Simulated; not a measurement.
# A Si vacancy in beta-Si3N4, 41 atoms, charge 0, part 2 of 4

unnamed code, PAW.

## Step 3: Single point with HSE06

The input, in.yaml:

```yaml
crystal:
  lattice:
    - [7.624715, 0.000000, 0.000000]
    - [-3.812357, 6.603197, 0.000000]
    - [0.000000, 0.000000, 8.731299]
  atoms:
    - { symbol: Si, position: [0.172957, 0.767460, 0.082350] }
    - { symbol: Si, position: [0.168894, 0.760124, 0.417084] }
    - { symbol: Si, position: [0.172500, 0.769806, 0.749003] }
    - { symbol: Si, position: [0.230162, 0.405446, 0.085951] }
    - { symbol: Si, position: [0.228767, 0.406641, 0.744133] }
    - { symbol: Si, position: [0.593712, 0.824366, 0.082817] }
    - { symbol: Si, position: [0.595535, 0.822485, 0.417442] }
    - { symbol: Si, position: [0.594481, 0.826205, 0.749698] }
    - { symbol: Si, position: [0.829418, 0.229581, 0.250845] }
    - { symbol: Si, position: [0.828208, 0.231024, 0.583092] }
    - { symbol: Si, position: [0.826006, 0.231301, 0.916657] }
    - { symbol: Si, position: [0.766806, 0.591291, 0.249188] }
    - { symbol: Si, position: [0.766000, 0.592523, 0.583570] }
    - { symbol: Si, position: [0.768121, 0.594097, 0.916106] }
    - { symbol: Si, position: [0.406435, 0.173392, 0.248007] }
    - { symbol: Si, position: [0.402161, 0.175885, 0.580968] }
    - { symbol: Si, position: [0.403664, 0.177358, 0.915110] }
    - { symbol: N, position: [0.332447, 0.666676, 0.083517] }
    - { symbol: N, position: [0.336876, 0.672884, 0.422295] }
    - { symbol: N, position: [0.332585, 0.669059, 0.746089] }
    - { symbol: N, position: [0.668663, 0.331135, 0.247352] }
    - { symbol: N, position: [0.665524, 0.331909, 0.586428] }
    - { symbol: N, position: [0.666561, 0.333748, 0.916295] }
    - { symbol: N, position: [0.334921, 0.028488, 0.080058] }
    - { symbol: N, position: [0.325980, 0.028505, 0.414774] }
    - { symbol: N, position: [0.331634, 0.030759, 0.749177] }
    - { symbol: N, position: [0.969255, 0.298386, 0.082382] }
    - { symbol: N, position: [0.958723, 0.312074, 0.417258] }
    - { symbol: N, position: [0.968619, 0.301531, 0.751171] }
    - { symbol: N, position: [0.701392, 0.670427, 0.082448] }
    - { symbol: N, position: [0.703927, 0.669538, 0.416054] }
    - { symbol: N, position: [0.698028, 0.668578, 0.750385] }
    - { symbol: N, position: [0.670843, 0.966251, 0.249069] }
    - { symbol: N, position: [0.674094, 0.968721, 0.584444] }
    - { symbol: N, position: [0.668694, 0.968759, 0.916488] }
    - { symbol: N, position: [0.029057, 0.700293, 0.248228] }
    - { symbol: N, position: [0.026917, 0.701008, 0.584430] }
    - { symbol: N, position: [0.029265, 0.700396, 0.915786] }
    - { symbol: N, position: [0.311251, 0.328605, 0.236582] }
    - { symbol: N, position: [0.305283, 0.332695, 0.588068] }
    - { symbol: N, position: [0.300255, 0.335295, 0.914262] }
  symmetry: { detect: false }
kpoints:
  mp_grid: { grid: [1, 1, 1], shift: [0.25, 0.25, 0.25] }
hamiltonian:
  xc: hse06
scf:
  occupations: { method: fermi_dirac, width: 0.01 }
output:
  forces: true
  eigenvalues: true
  populations: true
  eigenstates: { kpoints: [[0.25, 0.25, 0.25]], e_range: [-6.0, 6.0], localisation: true }
```

Started as:

```console
$ dft run in.yaml --threads 4 --pin off --max-ram 42750MiB --runs-dir r --events-out ev --progress --plain --backend cuda --devices 0, --max-vram 37GiB
```

The program printed:

```text
Pseudopotentials: kind: paw
Functional definition: HSE06
  parameter a = 0.25
  parameter omega = 0.11/bohr
  exchange = pbe_x - a*pbe_x_sr(omega) + a*exact_x_sr(omega)
  correlation = pbe_c
Crystal: 41 atoms, lattice volume = 439.599 Å³
Basis set: ecut = 420 eV, 8663 PW (Γ), exchange–correlation on 108×108×120 points (8 copies of the dense FFT grid, shifted against one another)
Bands: 135, of which v1, the nominal top of the filled ones, is band 94 counted from 1 (93 counted from 0)
Symmetry: 1 space group operations
k-points: 1
Non-local potential: Si, projectors of the file, l = 0: 2, l = 1: 2, l = 2: 2
Non-local potential: N, projectors of the file, l = 0: 2, l = 1: 2, l = 2: 1
PAW form: soft (Blöchl's): semilocal exchange-correlation on the pseudo side does not see the compensation charge
PAW frozen core: Si, regenerated for the run's functional, and the local potential with it (the file was generated under x = pbe(κ = 0.804, μ = 0.2195149727645171), c = pbe(β = 0.06672455060314922))
PAW frozen core: N, regenerated for the run's functional, and the local potential with it (the file was generated under x = pbe(κ = 0.804, μ = 0.2195149727645171), c = pbe(β = 0.06672455060314922))
PAW one-centre angular grid: Si, 110 points (default); XC on 64 Gauss nodes
PAW one-centre angular grid: N, 110 points (default); XC on 64 Gauss nodes
Initial density: superposition of atomic densities (neutral atoms: chi_scale 0, normalization atom), corrected by the library's trained network
Initial wavefunctions: pseudopotential atomic-orbital guess
Functional: x = pbe(κ = 0.804, μ = 0.2195149727645171), c = pbe(β = 0.06672455060314922), warm-up for x = pbe(κ = 0.804, μ = 0.2195149727645171) + 0.25 (exact − pbe) at short range (hse, ω = 0.20786987370883472 Å⁻¹), c = pbe(β = 0.06672455060314922); HSE06 as pw.x's `hse` composes it (authors' and Libxc's form: `xc: wpbeh`)
SCF iter   1: F=—  HF=-20057.714069 eV  |F-HF|=—  |Δ(HF+E_count)|=         —  Δρ=1.17e-2  dr2=7.50e-1  ethr=1.77e-3  ⟨swp⟩=13.0  Hψ=759  notcnv=0
preconditioner: auto → none  [insulator: Δε(μ)=0.125 eV  Ē_g=13.938 eV  σ=0.010 eV  W_gap=1.00  n_scr=96 (ndim 8)  ℏωp=24.3 eV  f_vac=0.036  D(μ)=0.78/eV (n_scr^D=0)]
SCF iter   2: F=—  HF=-20058.375231 eV  |F-HF|=—  |Δ(HF+E_count)|=   6.61e-1  Δρ=3.75e-2  dr2=1.46e1  ethr=3.99e-4  ⟨swp⟩=9.0  Hψ=443  notcnv=0  defer=1  recentre
SCF iter   3: F=—  HF=-20057.678473 eV  |F-HF|=—  |Δ(HF+E_count)|=   6.97e-1  Δρ=1.23e-2  dr2=1.15e0  ethr=3.99e-4  ⟨swp⟩=8.0  Hψ=431  notcnv=0  defer=1
SCF iter   4: F=—  HF=-20057.673154 eV  |F-HF|=—  |Δ(HF+E_count)|=   5.32e-3  Δρ=1.41e-2  dr2=1.68e0  ethr=3.99e-4  ⟨swp⟩=2.0  Hψ=270  notcnv=0
SCF iter   5: F=—  HF=-20057.593109 eV  |F-HF|=—  |Δ(HF+E_count)|=   8.00e-2  Δρ=5.85e-3  dr2=1.72e-1  ethr=3.99e-4  ⟨swp⟩=2.0  Hψ=270  notcnv=0
SCF iter   6: F=—  HF=-20057.583122 eV  |F-HF|=—  |Δ(HF+E_count)|=   9.99e-3  Δρ=3.67e-3  dr2=7.65e-2  ethr=9.16e-5  ⟨swp⟩=8.0  Hψ=315  notcnv=0  defer=1
SCF iter   7: F=—  HF=-20057.578760 eV  |F-HF|=—  |Δ(HF+E_count)|=   4.36e-3  Δρ=3.17e-3  dr2=5.77e-2  ethr=4.07e-5  ⟨swp⟩=5.0  Hψ=309  notcnv=0
SCF iter   8: F=—  HF=-20057.583666 eV  |F-HF|=—  |Δ(HF+E_count)|=   4.91e-3  Δρ=4.32e-3  dr2=1.11e-1  ethr=3.07e-5  ⟨swp⟩=7.0  Hψ=307  notcnv=0  defer=1
SCF iter   9: F=—  HF=-20057.577445 eV  |F-HF|=—  |Δ(HF+E_count)|=   6.22e-3  Δρ=1.77e-3  dr2=1.38e-2  ethr=3.07e-5  ⟨swp⟩=2.0  Hψ=270  notcnv=0
SCF iter  10: F=—  HF=-20057.576685 eV  |F-HF|=—  |Δ(HF+E_count)|=   7.60e-4  Δρ=1.06e-3  dr2=4.63e-3  ethr=7.34e-6  ⟨swp⟩=7.0  Hψ=324  notcnv=0  defer=1
SCF iter  11: F=—  HF=-20057.576621 eV  |F-HF|=—  |Δ(HF+E_count)|=   6.43e-5  Δρ=4.46e-4  dr2=5.47e-4  ethr=2.46e-6  ⟨swp⟩=3.0  Hψ=234  notcnv=0
SCF iter  12: F=—  HF=-20057.576663 eV  |F-HF|=—  |Δ(HF+E_count)|=   4.24e-5  Δρ=1.84e-4  dr2=7.51e-5  ethr=2.91e-7  ⟨swp⟩=3.0  Hψ=232  notcnv=0
SCF iter  13: F=—  HF=-20057.576681 eV  |F-HF|=—  |Δ(HF+E_count)|=   1.72e-5  Δρ=8.74e-5  dr2=2.33e-5  ethr=3.99e-8  ⟨swp⟩=3.0  Hψ=234  notcnv=0
SCF iter  14: F=—  HF=-20057.576694 eV  |F-HF|=—  |Δ(HF+E_count)|=   1.30e-5  Δρ=1.71e-4  dr2=2.36e-4  ethr=1.24e-8  ⟨swp⟩=3.0  Hψ=254  notcnv=0  recentre
SCF iter  15: F=—  HF=-20057.576686 eV  |F-HF|=—  |Δ(HF+E_count)|=   7.16e-6  Δρ=8.48e-5  dr2=5.11e-5  ethr=1.24e-8  ⟨swp⟩=3.0  Hψ=233  notcnv=0
SCF iter  16: F=—  HF=-20057.576687 eV  |F-HF|=—  |Δ(HF+E_count)|=   1.20e-7  Δρ=5.53e-5  dr2=2.22e-5  ethr=1.24e-8  ⟨swp⟩=2.0  Hψ=230  notcnv=0
iter 17 solved again at ethr=1.03e-9 eV; its pass at ethr=1.18e-8 eV (dr2=1.94e-6 eV) is discarded
SCF iter  17: F=—  HF=-20057.576686 eV  |F-HF|=—  |Δ(HF+E_count)|=   2.54e-7  Δρ=2.26e-5  dr2=1.96e-6  ethr=1.03e-9  ⟨swp⟩=2.0  Hψ=460  notcnv=0
SCF iter  18: F=-20057.576687 eV  HF=-20057.576687 eV  |F-HF|=5.80e-8  |Δ(HF+E_count)|=   3.14e-7  Δρ=1.44e-5  dr2=7.04e-7  ethr=1.03e-9  ⟨swp⟩=2.0  Hψ=230  notcnv=0
SCF 1 stopped early in 18 iterations: F = -20057.576687 eV  dr2 = 7.04e-7
Initial density: handed on by an earlier stage of this run
Initial wavefunctions: those handed on with the density
Functional: x = pbe(κ = 0.804, μ = 0.2195149727645171) + 0.25 (exact − pbe) at short range (hse, ω = 0.20786987370883472 Å⁻¹), c = pbe(β = 0.06672455060314922); HSE06 as pw.x's `hse` composes it (authors' and Libxc's form: `xc: wpbeh`)
Exchange kernel: α = 0.2500, screened, ω = 0.2079 Å⁻¹, Wigner–Seitz truncation, v(0) = 745.9571 eV·Å³, q-mesh 1×1×1, nearest image of the exchange supercell L = 7.62 Å, pair-density grid 36×36×45, without the augmentation charges, whose exchange is taken in its separable form (sized by the pseudopotential files, 45×45×60 at the most)
Frozen-core exchange: fock
[... from here the SCF cycle lines were not kept, up to the last twenty ...]
preconditioner: auto → none  [insulator: Δε(μ)=0.744 eV  Ē_g=16.026 eV  σ=0.010 eV  W_gap=1.00  n_scr=96 (ndim 8)  ℏωp=24.3 eV  f_vac=0.037  D(μ)=0.00/eV (n_scr^D=0)]
Mixer restart at iter 2: flushing history
hybrid outer 1: dexx = +1.997e-1 eV, tail = 7.92e-2 eV
preconditioner: auto → none  [insulator: Δε(μ)=0.610 eV  Ē_g=16.041 eV  σ=0.010 eV  W_gap=1.00  n_scr=96 (ndim 8)  ℏωp=24.3 eV  f_vac=0.038  D(μ)=0.00/eV (n_scr^D=0)]
hybrid outer 2: dexx = +6.529e-3 eV, tail = 4.98e-4 eV, Δε = 5.72e-2 eV (about 1.14e-2 eV left of the loop's levels), ΔF = 2.36e-1 eV/Å (tail 1.44e-1)
preconditioner: auto → none  [insulator: Δε(μ)=0.693 eV  Ē_g=16.042 eV  σ=0.010 eV  W_gap=1.00  n_scr=96 (ndim 8)  ℏωp=24.3 eV  f_vac=0.038  D(μ)=0.00/eV (n_scr^D=0)]
Mixer restart at iter 6: flushing history
hybrid outer 3: dexx = +3.498e-3 eV, tail = 1.76e-3 eV, Δε = 5.43e-3 eV (about 2.00e-4 eV left of the loop's levels), ΔF = 2.11e-2 eV/Å (tail 5.75e-2)
SCF iter   1: F=—  HF=-20064.603365 eV  |F-HF|=—  |Δ(HF+E_count)|=         —  Δρ=2.77e-6  dr2=7.91e-8  ethr=1.24e-9  ⟨swp⟩=14.0  Hψ=316  notcnv=0
SCF iter   2: F=—  HF=-20064.603365 eV  |F-HF|=—  |Δ(HF+E_count)|=   7.28e-8  Δρ=5.44e-6  dr2=3.10e-7  ethr=1.43e-11  ⟨swp⟩=6.0  Hψ=287  notcnv=0  defer=1
SCF iter   3: F=—  HF=-20064.603365 eV  |F-HF|=—  |Δ(HF+E_count)|=   5.84e-9  Δρ=6.48e-6  dr2=5.34e-7  ethr=1.43e-11  ⟨swp⟩=6.0  Hψ=303  notcnv=0  defer=1
SCF iter   4: F=—  HF=-20064.603365 eV  |F-HF|=—  |Δ(HF+E_count)|=   1.73e-7  Δρ=1.16e-5  dr2=1.42e-6  ethr=1.43e-11  ⟨swp⟩=6.0  Hψ=352  notcnv=0  defer=1  recentre
SCF iter   5: F=—  HF=-20064.603365 eV  |F-HF|=—  |Δ(HF+E_count)|=  4.44e-10  Δρ=2.73e-6  dr2=2.77e-8  ethr=1.43e-11  ⟨swp⟩=6.0  Hψ=330  notcnv=0  defer=1
SCF iter   6: F=—  HF=-20064.603366 eV  |F-HF|=—  |Δ(HF+E_count)|=   1.45e-8  Δρ=2.82e-6  dr2=3.59e-8  ethr=1.04e-11  ⟨swp⟩=6.0  Hψ=254  notcnv=0  defer=1
SCF iter   7: F=—  HF=-20064.603366 eV  |F-HF|=—  |Δ(HF+E_count)|=  4.66e-10  Δρ=1.82e-6  dr2=7.04e-9  ethr=1.04e-11  ⟨swp⟩=5.0  Hψ=235  notcnv=0  defer=1
SCF iter   8: F=—  HF=-20064.603366 eV  |F-HF|=—  |Δ(HF+E_count)|=   3.26e-9  Δρ=8.39e-7  dr2=2.24e-9  ethr=2.37e-12  ⟨swp⟩=5.0  Hψ=242  notcnv=0  defer=1
SCF iter   9: F=—  HF=-20064.603366 eV  |F-HF|=—  |Δ(HF+E_count)|=   1.78e-9  Δρ=6.01e-7  dr2=2.43e-9  ethr=1.00e-12  ⟨swp⟩=6.0  Hψ=248  notcnv=0
SCF iter  10: F=-20064.603366 eV  HF=-20064.603366 eV  |F-HF|=1.97e-9  |Δ(HF+E_count)|=   1.45e-9  Δρ=5.44e-7  dr2=2.53e-9  ethr=1.12e-12 (applied; sched 1.00e-12)  ⟨swp⟩=6.0  Hψ=286  notcnv=0
SCF 5 converged in 10 iterations: F = -20064.603366 eV  dr2 = 2.53e-9
  Residual-converged pass: ⟨swp⟩=3.0  Hψ=230  notcnv=0  max |occ|·‖R‖ = 8.0e-7 eV (tolerance 8.8e-7 eV)  dr2=2.55e-9  dr2_onsite=4.05e-11  max |Δocc| = 9.2e-25
hybrid outer 4: dexx = +1.530e-6 eV, tail = 9.83e-7 eV, Δε = 1.53e-4 eV (about 2.76e-5 eV left of the loop's levels), ΔF = 6.56e-4 eV/Å (tail 1.79e-3)
SCF iter   1: F=—  HF=-20064.603366 eV  |F-HF|=—  |Δ(HF+E_count)|=         —  Δρ=9.17e-7  dr2=5.61e-9  ethr=1.38e-11  ⟨swp⟩=14.0  Hψ=349  notcnv=0
SCF iter   2: F=—  HF=-20064.603366 eV  |F-HF|=—  |Δ(HF+E_count)|=   1.07e-9  Δρ=1.47e-6  dr2=2.19e-8  ethr=2.76e-12  ⟨swp⟩=5.0  Hψ=292  notcnv=0  defer=1  recentre
SCF iter   3: F=-20064.603366 eV  HF=-20064.603366 eV  |F-HF|=2.81e-9  |Δ(HF+E_count)|=   1.84e-9  Δρ=6.07e-7  dr2=3.68e-9  ethr=2.76e-12  ⟨swp⟩=5.0  Hψ=261  notcnv=0  defer=1
SCF 6 converged in 3 iterations: F = -20064.603366 eV  dr2 = 3.68e-9
  Residual-converged pass: ⟨swp⟩=3.0  Hψ=244  notcnv=0  max |occ|·‖R‖ = 8.2e-7 eV (tolerance 8.8e-7 eV)  dr2=3.71e-9  dr2_onsite=4.75e-11  max |Δocc| = 4.6e-26
hybrid outer 5: dexx = +6.854e-10 eV, tail = 1.88e-8 eV, Δε = 1.06e-5 eV (about 7.45e-5 eV left of the loop's levels), ΔF = 6.04e-5 eV/Å (tail 3.88e-4)
WARN: the filled states extend beyond the cell (their overlap across the Brillouin zone is 0.064, against 0 in a metal and nearly 1 for localised states). With one k-point a hybrid's gap, moments and forces can then be wrong. Use a denser k-mesh, or a larger cell for a defect
NSCF: frozen V_eff on 1 k-points
hybrid SCF converged: 5 outer / 71 inner (+18 warm-up), last move |dexx| = 6.85e-10 eV, tail = 1.88e-8 eV
Free energy (F): -20064.603366 eV
Harris-Foulkes:  -20064.603366 eV  (|F-HF|=2.81e-9)
Internal energy: -20064.603366 eV  (E = F + TS)
E sigma→0 (E₀):  -20064.603366 eV
Fermi energy:    6.718375 eV
--- Per-component energies (eV) ---
  E_band       = -194.980921
  E_kinetic    = 3992.978534
  E_local      = -6553.811811  (includes V_loc(G=0)·N_el)
  E_nonlocal   = 1477.964309
  E_hartree    = 2179.255721
  E_xc         = -1953.543859
  E_vxc        = -2148.073247  (∫ρ·V_xc dr)
  E_exx        = -436.737329  (= α·E_x^exact, valence–valence)
  E_paw        = -11815.808051  (= ΣΔE_a)
  E_vpaw       = -449.077855  (= ΣTr[D̂ρ^β])
  E_aug_tail   = 0.002432  (compensation charges beyond the density's cutoff)
  E_ewald      = -6953.366815
  E_core_change = -1.536498  (= ΣΔE_core)
  E_smearing   = -0.000000  (= −TS)
  E_closure    = 0.000000  (closes the sum)
  Σ components = -20064.603366   (vs F -20064.603366, Δ=-3.64e-12)
--- Forces (eV/Å), atoms counted from 1 ---
  atom   1  Si     0.00246081     0.29250216    -0.09942499
  atom   2  Si    -0.77484202     0.44802299    -0.07926003
  atom   3  Si     0.00490007     0.19489004     0.14742308
  atom   4  Si     0.10492331    -0.13154546    -0.02140505
  atom   5  Si     0.06667446    -0.10959581     0.09551679
  atom   6  Si     0.10440789    -0.07236960    -0.13161400
  atom   7  Si     0.70232643     0.24402419    -0.05864037
  atom   8  Si     0.09492847    -0.08031242     0.17840720
  atom   9  Si    -0.20788576    -0.18008930    -0.65908505
  atom  10  Si    -0.20689561    -0.14495723     0.61874889
  atom  11  Si    -0.15439317    -0.02603068     0.03314867
  atom  12  Si    -0.04101772     0.08577576    -0.09472597
  atom  13  Si    -0.06906449     0.06270691     0.06222368
  atom  14  Si     0.00205728    -0.04639612     0.03809470
  atom  15  Si    -0.25822450    -0.15345883    -0.18685788
  atom  16  Si    -0.16088587    -0.19635241     0.03183205
  atom  17  Si     0.03879414    -0.06611616     0.08552383
  atom  18  N      0.01880811    -0.03727188     0.17301852
  atom  19  N      0.14509247    -0.01043340    -0.05696126
  atom  20  N     -0.01400089     0.01666701    -0.14221339
  atom  21  N      0.23770656     0.05443367     0.13577403
  atom  22  N      0.18150298    -0.00087665    -0.14229331
  atom  23  N      0.00442676     0.01620736    -0.00222546
  atom  24  N     -0.03225497    -0.07582428     0.01678507
  atom  25  N      0.08467274    -0.05461718     0.02832504
  atom  26  N     -0.01278559    -0.04417029    -0.05349706
  atom  27  N     -0.02767400    -0.02812633     0.17023810
  atom  28  N     -0.19847696     0.09979889     0.07259066
  atom  29  N     -0.00352888    -0.04809451    -0.18309975
  atom  30  N      0.02560946     0.02479643     0.02702324
  atom  31  N     -0.07108217     0.05356172     0.01801999
  atom  32  N      0.05356960     0.04946695    -0.07199109
  atom  33  N     -0.01342605    -0.04322093     0.26313404
  atom  34  N     -0.01187125    -0.11704231    -0.20496138
  atom  35  N      0.05300782    -0.05470447    -0.02963383
  atom  36  N      0.15296164    -0.06050472     0.16117755
  atom  37  N      0.18398698    -0.02797144    -0.14454830
  atom  38  N      0.05453334     0.00691072    -0.02173162
  atom  39  N      0.04094442     0.10189643    -0.17215681
  atom  40  N     -0.05532328     0.06307947     0.22170993
  atom  41  N     -0.04465735    -0.00465265    -0.02239572
  max |Σ_I F_I| component: 7.27e-6 eV/Å
--- Band table (eV) ---
  k-point 0: bands = ["-12.5156", "-12.0812", "-11.8910", "-11.7311", "-11.4584", "-11.0936", "-10.8611", "-10.7067", "-10.5289", "-10.2982", "-10.2524", "-9.9860", "-9.7886", "-9.6772", "-9.5694", "-9.4057", "-9.3498", "-9.3016", "-9.2395", "-9.1938", "-9.0721", "-8.8962", "-8.5622", "-8.4326", "-3.3696", "-2.9399", "-2.8783", "-2.7706", "-2.3546", "-2.2863", "-2.0554", "-1.8588", "-1.8301", "-1.7471", "-1.4235", "-0.7019", "-0.5860", "-0.4787", "-0.3233", "-0.2701", "0.0221", "0.1764", "0.2734", "0.4291", "0.5392", "0.6712", "0.8778", "0.9570", "1.1467", "1.2753", "1.4425", "1.4925", "1.6123", "1.6768", "1.7387", "1.8185", "1.8583", "1.9362", "2.0731", "2.1620", "2.2080", "2.3789", "2.5298", "2.6188", "2.7237", "2.9774", "3.0733", "3.2612", "3.3608", "3.4332", "3.5429", "3.6989", "3.8446", "4.0318", "4.1453", "4.3226", "4.4475", "4.7071", "4.7696", "4.8772", "5.0035", "5.1288", "5.1608", "5.2602", "5.4330", "5.4575", "5.5732", "5.6366", "5.7647", "5.8409", "6.0803", "6.1913", "6.2421", "6.3719", "7.0649", "7.2325", "13.2537", "13.3330", "13.4526", "13.5411", "13.6943", "13.7749", "13.9474", "14.1412", "14.2334", "14.2707", "14.3927", "14.5169", "14.6244", "14.7065", "14.7479", "14.8457", "15.0562", "15.1421", "15.3965", "15.4336", "15.5360", "15.6037", "15.7041", "15.7978", "15.9467", "15.9996", "16.2314", "16.3549", "16.4377", "16.4857", "16.5734", "16.8222", "16.8704", "17.0960", "17.1188", "17.3171", "17.3666", "17.4886", "17.6437"]
--- Löwdin populations: 41 sites ---
  site symbol       q [e]
     0     Si      2.5107
     1     Si      2.5185
     2     Si      2.5113
     3     Si      2.5185
     4     Si      2.5172
     5     Si      2.5015
     6     Si      2.5091
     7     Si      2.5019
     8     Si      2.5206
     9     Si      2.5177
    10     Si      2.5075
    11     Si      2.4999
    12     Si      2.4988
    13     Si      2.5072
    14     Si      2.5205
    15     Si      2.5255
    16     Si      2.5074
    17      N      5.9722
    18      N      5.6247
    19      N      5.9524
    20      N      5.9523
    21      N      5.9396
    22      N      5.9761
    23      N      5.9867
    24      N      5.9433
    25      N      5.9904
    26      N      5.9966
    27      N      5.7270
    28      N      6.0030
    29      N      5.9924
    30      N      5.9779
    31      N      5.9901
    32      N      5.9840
    33      N      5.9943
    34      N      5.9976
    35      N      5.9865
    36      N      5.9910
    37      N      5.9984
    38      N      5.8024
    39      N      5.7809
    40      N      5.9775
  spilling = 0.014728 (of n_electrons = 188.000000)
```

Wall time 30 s (1 × NVIDIA H100 80GB HBM3 with 4 threads of AMD EPYC 7R13, shared host); peak host memory 1.8 GiB.

The program warns that the k points sampled are too few to trust the gap.

Spacing of the frontier levels at the single k point (¼, ¼, ¼): 0.69 eV (6.372 to 7.065 eV). This point lies off Γ, so the spacing can exceed the gap by much.

Frontier states and how far they spread:

| level (eV) | spin | filling | atoms sharing it | main element | its share | largest atom |
| --- | --- | --- | --- | --- | --- | --- |
| -0.53 | both | 2.00 | 15.6 | N | 0.91 | N19 (0.15) |
| -0.29 | both | 2.00 | 10.6 | N | 0.90 | N23 (0.18) |
| -0.18 | both | 2.00 | 8.7 | N | 0.90 | N40 (0.24) |
| -0.13 | both | 2.00 | 12.9 | N | 0.90 | N40 (0.19) |
| 0.00 | both | 2.00 | 8.3 | N | 0.91 | N39 (0.29) |
| 0.69 | both | 0.00 | 8.8 | N | 0.91 | N19 (0.22) |
| 0.86 | both | 0.00 | 8.7 | N | 0.91 | N19 (0.18) |

The largest force by HSE06 is 0.90 eV/Å, on Si2: the geometry is not this level's minimum.

(Continued in part 3 of 4.)
